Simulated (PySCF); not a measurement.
**C4H6S2Si: NMR shifts, electronic excitations and K edges in gas and solvents**

Aim: compute the NMR shifts, electronic excitations and K edges of C4H6S2Si (`[SiH3]Sc1cccs1`), and see what a dielectric continuum does where one was used.

The runs use PySCF 2.14.0, with density-fitted response routines of our own; the level of theory stands in each step. All values are computed, except where a source is named. Atoms count from 0, in the outputs and in this text.

## Step 1: The starting structure

13 atoms, charge 0, multiplicity 1; geometry from: GFN2-xTB.

Bonds of the start (Å): Si0–S1 2.16, S1–C2 1.75, C2–C3 1.36, C3–C4 1.41, C4–C5 1.36, C5–S6 1.72, S6–C2 1.74, Si0–H7 1.46, Si0–H8 1.46, Si0–H9 1.45, C3–H10 1.07, C4–H11 1.08, C5–H12 1.07.

## Step 2: Relaxing the molecule at PBE0-D3(BJ)/def2-SVP

The job: settings as JSON, then the geometry in Å.

```
{"job": {"xc": "PBE0", "basis": "def2-SVP", "d3": "d3bj", "grid": 1, "kind": "geom"}, "charge": 0, "multiplicity": 1}
Si     2.661700     1.014100    -0.045600
S      1.421270    -0.317499     1.113551
C     -0.075535    -0.340076     0.211274
C     -1.207959    -1.000612     0.585087
C     -2.261357    -0.847043    -0.342481
C     -1.923548    -0.077313    -1.405589
S     -0.296506     0.483958    -1.302626
H      1.988392     2.304523    -0.104202
H      2.837795     0.425090    -1.366624
H      3.872930     1.018101     0.755579
H     -1.273516    -1.571457     1.492720
H     -3.230836    -1.295152    -0.218192
H     -2.517219     0.203866    -2.251871
```

Standard output:

```text
step   0  E = -1240.88289841  max force = 0.013653
step   1  E = -1240.88648962  max force = 0.001604
step   2  E = -1240.88651028  max force = 0.001290
step   3  E = -1240.88652210  max force = 0.000925
step   4  E = -1240.88652176  max force = 0.001047
step   5  E = -1240.88653159  max force = 0.000278
optimisation converged
```

Wall time 59 s (1 thread, shared host).

The steps of the relaxation:

```tsv
step	energy from step 0 (eV)	largest force component (eV/Å)
0	0.0000	0.7021
1	-0.0977	0.0825
2	-0.0983	0.0663
3	-0.0986	0.0476
4	-0.0986	0.0538
5	-0.0989	0.0143
```

Close pairs (by a distance rule), those that changed most:

```tsv
bond	before (Å)	after (Å)	change (Å)
Si0–H9	1.452	1.489	+0.037
Si0–H7	1.457	1.492	+0.035
Si0–H8	1.457	1.492	+0.035
C5–H12	1.071	1.089	+0.018
C3–H10	1.074	1.091	+0.016
C4–H11	1.075	1.091	+0.016
C4–C5	1.355	1.368	+0.013
C2–C3	1.363	1.376	+0.013
```

The next job starts from the end point, and lists it.

```tsv
at the end point	value
point group (found at 0.08 Å tolerance)	C1
rotational constants (GHz, main isotopes)	3.423, 1.031, 0.800
dipole moment (D)	0.88
```

## Step 3: Shielding tensors: PBE0/pcSseg-1 in benzene

The job: settings as JSON, then the geometry in Å.

```
{"job": {"kind": "nmr", "xc": "PBE0", "basis": "pcSseg-1", "solvent": "benzene", "pop": true}, "charge": 0, "multiplicity": 1}
Si     2.739814     1.127307    -0.084299
S      1.502563    -0.215372     1.055076
C     -0.012449    -0.254095     0.160143
C     -1.143425    -0.920111     0.572572
C     -2.219750    -0.789650    -0.347631
C     -1.900385    -0.030407    -1.440278
S     -0.275469     0.528266    -1.361302
H      2.140374     2.490992    -0.162126
H      2.982653     0.611825    -1.463102
H      4.005983     1.147088     0.699564
H     -1.193401    -1.480629     1.506771
H     -3.201321    -1.243311    -0.202047
H     -2.525284     0.234947    -2.291771
```

Method: GIAO PBE0/pcSseg-1 NMR shielding, non-relativistic, IEF-PCM benzene.

Standard output:

```text
coarse grid: 12936 points
cycle   1  E = -1241.1801998774  dE =  1.021e+00  |g| = 3.373e-01  |ddm| = 3.757e+00
cycle   2  E = -1241.1505272125  dE =  2.967e-02  |g| = 4.700e-01  |ddm| = 8.475e-01
cycle   3  E = -1241.2097409014  dE = -5.921e-02  |g| = 7.373e-02  |ddm| = 5.759e-01
cycle   4  E = -1241.2110551988  dE = -1.314e-03  |g| = 3.172e-02  |ddm| = 1.148e-01
cycle   5  E = -1241.2112869908  dE = -2.318e-04  |g| = 1.201e-02  |ddm| = 4.541e-02
cycle   6  E = -1241.2113246854  dE = -3.769e-05  |g| = 3.177e-03  |ddm| = 1.609e-02
cycle   7  E = -1241.2113269292  dE = -2.244e-06  |g| = 1.080e-03  |ddm| = 3.770e-03
final grid: 112488 points
cycle   8  E = -1241.2573750640  dE = -1.237e-05  |g| = 9.445e-03  |ddm| = 2.891e-02
cycle   9  E = -1241.2573505360  dE =  2.453e-05  |g| = 1.335e-02  |ddm| = 2.353e-02
cycle  10  E = -1241.2573972792  dE = -4.674e-05  |g| = 8.710e-04  |ddm| = 1.508e-02
cycle  11  E = -1241.2573974701  dE = -1.909e-07  |g| = 2.719e-04  |ddm| = 1.325e-03
cycle  12  E = -1241.2573974878  dE = -1.768e-08  |g| = 7.359e-05  |ddm| = 3.123e-04
cycle  13  E = -1241.2573974892  dE = -1.361e-09  |g| = 2.050e-05  |ddm| = 9.997e-05
cycle  14  E = -1241.2573974893  dE = -1.098e-10  |g| = 7.235e-06  |ddm| = 3.187e-05
converged SCF energy = -1241.2573974893

GIAO shielding tensors (ppm)
atom      isotropic    diamagn.    paramagn.     s11        s22        s33       span
  0 Si     405.866     877.873    -472.008    360.140    399.423    458.034     97.894
  1 S      603.444    1057.140    -453.696    364.332    571.722    874.278    509.946
  2 C       41.909     266.019    -224.110    -39.618     45.963    119.381    158.999
  3 C       52.555     250.200    -197.645    -30.925     49.973    138.615    169.540
  4 C       51.152     254.024    -202.872    -31.330     37.916    146.869    178.199
  5 C       53.256     262.180    -208.925    -28.655     50.863    137.559    166.214
  6 S      267.503    1058.436    -790.932    120.220    309.017    373.272    253.052
  7 H       26.337      27.864      -1.528     22.827     24.442     31.740      8.913
  8 H       26.260      27.827      -1.566     22.631     24.562     31.588      8.957
  9 H       26.572      26.873      -0.301     22.799     24.284     32.634      9.835
 10 H       24.136      31.089      -6.953     20.275     23.479     28.653      8.379
 11 H       24.075      29.318      -5.243     20.829     24.133     27.262      6.433
 12 H       24.203      30.334      -6.130     20.986     23.766     27.858      6.872
```

Wall time 29 s (1 thread, shared host).

The references, computed at this level on geometries of the same kind, shield at (ppm): ¹H TMS 31.25, ¹³C TMS 184.9, ²⁹Si TMS 351.9, ³³S CS2 496. Their shielding less the atom's gives the shift. The references are single molecules in the same continuum. Atoms listed in one row are averaged.

```tsv
atoms	environment	σ (ppm)	δ (ppm)
C2	aromatic carbon bearing sulfur	41.9	143.0
C4	aromatic CH	51.2	133.7
C3	aromatic CH	52.6	132.3
C5	aromatic CH next to the ring sulfur	53.3	131.6
H11	hydrogen on an aromatic CH	24.07	7.18
H10	hydrogen on an aromatic CH	24.14	7.12
H12	hydrogen on an aromatic CH next to the ring sulfur	24.20	7.05
H7, H8, H9	hydrogen on a silicon bonded to S	26.39	4.87
Si0	silicon bonded to S, 3 H	405.9	-53.9
S6	aromatic ring sulfur	268	228
S1	sulfur bonded to C, Si	603	-108
```

The run also stored atomic charges by several schemes (e):

```tsv
atoms	Mulliken	IAO	Hirshfeld	ESP fit
Si0	0.44	0.51	0.28	0.33
S1	-0.12	-0.08	-0.07	-0.21
C2	-0.48	-0.28	-0.06	-0.09
C3	0.00	-0.20	-0.09	-0.04
C4	-0.07	-0.18	-0.07	-0.34
C5	-0.29	-0.33	-0.09	-0.19
S6	0.29	0.33	0.11	0.06
```

Mayer bond orders: Si0–S1 0.91, S1–C2 1.04, C2–C3 1.51, C3–C4 1.28, C4–C5 1.58, C5–S6 1.15, S6–C2 1.12.

Ring of atoms C2, C3, C4, C5, S6: NICS(0) -12.7, NICS(1) -11.1, NICS(1)zz -25.3 ppm (means of both faces).

## Step 4: Shielding tensors: PBE0/pcSseg-1 in chloroform

Settings changed since step 3:

```diff
@@ -1,2 +1,2 @@
-{"job": {"kind": "nmr", "xc": "PBE0", "basis": "pcSseg-1", "solvent": "benzene", "pop": true}, "charge": 0, "multiplicity": 1}
+{"job": {"kind": "nmr", "xc": "PBE0", "basis": "pcSseg-1", "solvent": "chloroform", "pop": false}, "charge": 0, "multiplicity": 1}
 Si     2.739814     1.127307    -0.084299
```

Level: GIAO PBE0/pcSseg-1 NMR shielding, non-relativistic, IEF-PCM chloroform.

Standard output:

```text
coarse grid: 12936 points
cycle   1  E = -1241.1822976833  dE =  1.019e+00  |g| = 3.340e-01  |ddm| = 3.756e+00
cycle   2  E = -1241.1563855797  dE =  2.591e-02  |g| = 4.549e-01  |ddm| = 8.138e-01
cycle   3  E = -1241.2114310413  dE = -5.505e-02  |g| = 7.051e-02  |ddm| = 5.347e-01
cycle   4  E = -1241.2125729793  dE = -1.142e-03  |g| = 3.207e-02  |ddm| = 1.065e-01
cycle   5  E = -1241.2128161603  dE = -2.432e-04  |g| = 1.116e-02  |ddm| = 4.330e-02
cycle   6  E = -1241.2128483270  dE = -3.217e-05  |g| = 2.785e-03  |ddm| = 1.448e-02
cycle   7  E = -1241.2128500217  dE = -1.695e-06  |g| = 9.611e-04  |ddm| = 3.294e-03
final grid: 112488 points
cycle   8  E = -1241.2588894736  dE = -1.285e-05  |g| = 9.315e-03  |ddm| = 2.898e-02
cycle   9  E = -1241.2588677018  dE =  2.177e-05  |g| = 1.292e-02  |ddm| = 2.275e-02
cycle  10  E = -1241.2589111852  dE = -4.348e-05  |g| = 7.423e-04  |ddm| = 1.414e-02
cycle  11  E = -1241.2589113192  dE = -1.340e-07  |g| = 2.236e-04  |ddm| = 1.086e-03
cycle  12  E = -1241.2589113311  dE = -1.186e-08  |g| = 7.101e-05  |ddm| = 2.604e-04
cycle  13  E = -1241.2589113324  dE = -1.266e-09  |g| = 1.708e-05  |ddm| = 8.470e-05
cycle  14  E = -1241.2589113324  dE = -8.367e-11  |g| = 4.236e-06  |ddm| = 2.528e-05
converged SCF energy = -1241.2589113324

GIAO shielding tensors (ppm)
atom      isotropic    diamagn.    paramagn.     s11        s22        s33       span
  0 Si     405.621     877.810    -472.189    360.177    399.180    457.507     97.331
  1 S      604.952    1057.203    -452.251    367.803    572.240    874.812    507.009
  2 C       42.282     266.101    -223.820    -39.442     47.018    119.269    158.711
  3 C       52.223     250.175    -197.953    -31.234     49.153    138.750    169.984
  4 C       50.850     254.023    -203.172    -31.637     37.154    147.033    178.670
  5 C       52.637     262.116    -209.480    -29.258     49.582    137.587    166.845
  6 S      267.622    1058.375    -790.752    121.628    308.815    372.424    250.795
  7 H       26.325      27.810      -1.485     22.808     24.436     31.732      8.924
  8 H       26.248      27.772      -1.525     22.610     24.556     31.578      8.968
  9 H       26.534      26.803      -0.269     22.745     24.246     32.612      9.867
 10 H       24.067      31.035      -6.968     20.187     23.405     28.607      8.420
 11 H       23.995      29.282      -5.288     20.724     24.064     27.195      6.471
 12 H       24.091      30.243      -6.152     20.839     23.660     27.774      6.935
```

Wall time 27 s (1 thread, shared host).

This run: δ C2 142.9, C4 134.3, C3 132.9, C5 132.5, H11 7.25, H10 7.18 ppm.

## Step 5: Ultraviolet spectrum: wB97X-D/def2-SVPD

Settings changed since step 4:

```diff
@@ -1,2 +1,2 @@
-{"job": {"kind": "nmr", "xc": "PBE0", "basis": "pcSseg-1", "solvent": "chloroform", "pop": false}, "charge": 0, "multiplicity": 1}
+{"job": {"kind": "uv", "xc": "wB97X-D", "basis": "def2-SVPD", "dynamic": true, "nstates": 6, "ntriplets": 0}, "charge": 0, "multiplicity": 1}
 Si     2.739814     1.127307    -0.084299
```

With the program's defaults for keys left out, this is: TDDFT wB97X-D/def2-SVPD, vertical, gas phase, core orbitals frozen in the response.

Standard output:

```text
coarse grid: 12936 points
cycle   1  E = -1241.2270634645  dE =  1.146e+00  |g| = 3.351e-01  |ddm| = 6.134e+00
cycle   2  E = -1241.2423927935  dE = -1.533e-02  |g| = 3.087e-01  |ddm| = 1.811e+00
cycle   3  E = -1241.2656433840  dE = -2.325e-02  |g| = 6.161e-02  |ddm| = 9.428e-01
cycle   4  E = -1241.2667149021  dE = -1.072e-03  |g| = 2.558e-02  |ddm| = 1.997e-01
cycle   5  E = -1241.2669046956  dE = -1.898e-04  |g| = 7.731e-03  |ddm| = 8.172e-02
cycle   6  E = -1241.2669222684  dE = -1.757e-05  |g| = 2.582e-03  |ddm| = 2.359e-02
cycle   7  E = -1241.2669244345  dE = -2.166e-06  |g| = 6.726e-04  |ddm| = 8.136e-03
final grid: 112488 points
cycle   8  E = -1241.4040296846  dE = -8.185e-05  |g| = 4.659e-03  |ddm| = 1.697e-01
cycle   9  E = -1241.4040323929  dE = -2.708e-06  |g| = 3.260e-03  |ddm| = 2.232e-02
cycle  10  E = -1241.4040350184  dE = -2.625e-06  |g| = 7.775e-04  |ddm| = 9.974e-03
cycle  11  E = -1241.4040351936  dE = -1.752e-07  |g| = 2.699e-04  |ddm| = 2.695e-03
cycle  12  E = -1241.4040352168  dE = -2.317e-08  |g| = 1.073e-04  |ddm| = 9.129e-04
cycle  13  E = -1241.4040352204  dE = -3.609e-09  |g| = 3.353e-05  |ddm| = 3.953e-04
cycle  14  E = -1241.4040352209  dE = -5.314e-10  |g| = 9.476e-06  |ddm| = 1.106e-04
converged SCF energy = -1241.4040352209

Static polarisability (au): isotropic 112.380, principal 75.682 111.204 150.253

Singlet excitations
state   eV       nm        f      main configurations
  1   4.8337    256.5   0.00652   H->L+1 0.76, H->L 0.11
  2   5.0256    246.7   0.20553   H->L 0.85, H->L+1 0.11
  3   5.6879    218.0   0.00089   H->L+2 0.55, H->L+3 0.18
  4   5.8542    211.8   0.04512   H-1->L 0.73, H->L+6 0.15
  5   5.9725    207.6   0.00531   H-1->L+1 0.33, H->L+3 0.26, H->L+2 0.14
  6   6.0495    204.9   0.00693   H-1->L+1 0.41, H->L+3 0.22, H->L+2 0.09
```

Wall time 46 s (1 thread, shared host).

Frontier orbitals and where they lie:

```tsv
orbital	eV	atoms
HOMO−3	-10.92	S1 53 %, Si0 15 %, C2 10 %
HOMO−2	-10.41	S1 35 %, C2 18 %, C5 14 %
HOMO−1	-9.28	S6 43 %, C4 19 %, C3 18 %
HOMO	-7.97	S1 33 %, C5 18 %, C2 17 %
LUMO	1.00	C2 20 %, S6 20 %, C5 19 %
LUMO+1	1.18	Si0 25 %, S6 23 %, S1 18 %
LUMO+2	1.84	S1 31 %, Si0 26 %, S6 13 %
```

With each of the 6 states as a Gaussian band of 0.4 eV half-width at 1/e, the curve within the window shown has maxima at 247 nm (ε 8,600), 213 nm (ε 2,400) L/(mol cm). Beyond the last state computed it falls off for lack of states. The curve at chosen wavelengths:

```tsv
nm	ε (L/mol/cm)
195	645
199	1170
203	1743
207	2186
211	2382
214	2389
218	2368
222	2562
226	3186
230	4284
234	5691
238	7086
242	8122
245	8510
249	8434
253	7750
257	6645
261	5349
265	4068
269	2938
273	2025
276	1491
280	958
284	594
288	358
292	209
```

Ground-state properties from the same run:

```tsv
property	computed
dipole moment (D)	0.93
polarisability (Å³)	16.65
HOMO–LUMO gap (eV)	8.97
−ε(HOMO) (eV)	7.97
C6 with itself (au)	4351
```

(Continued in part 2 of 2.)
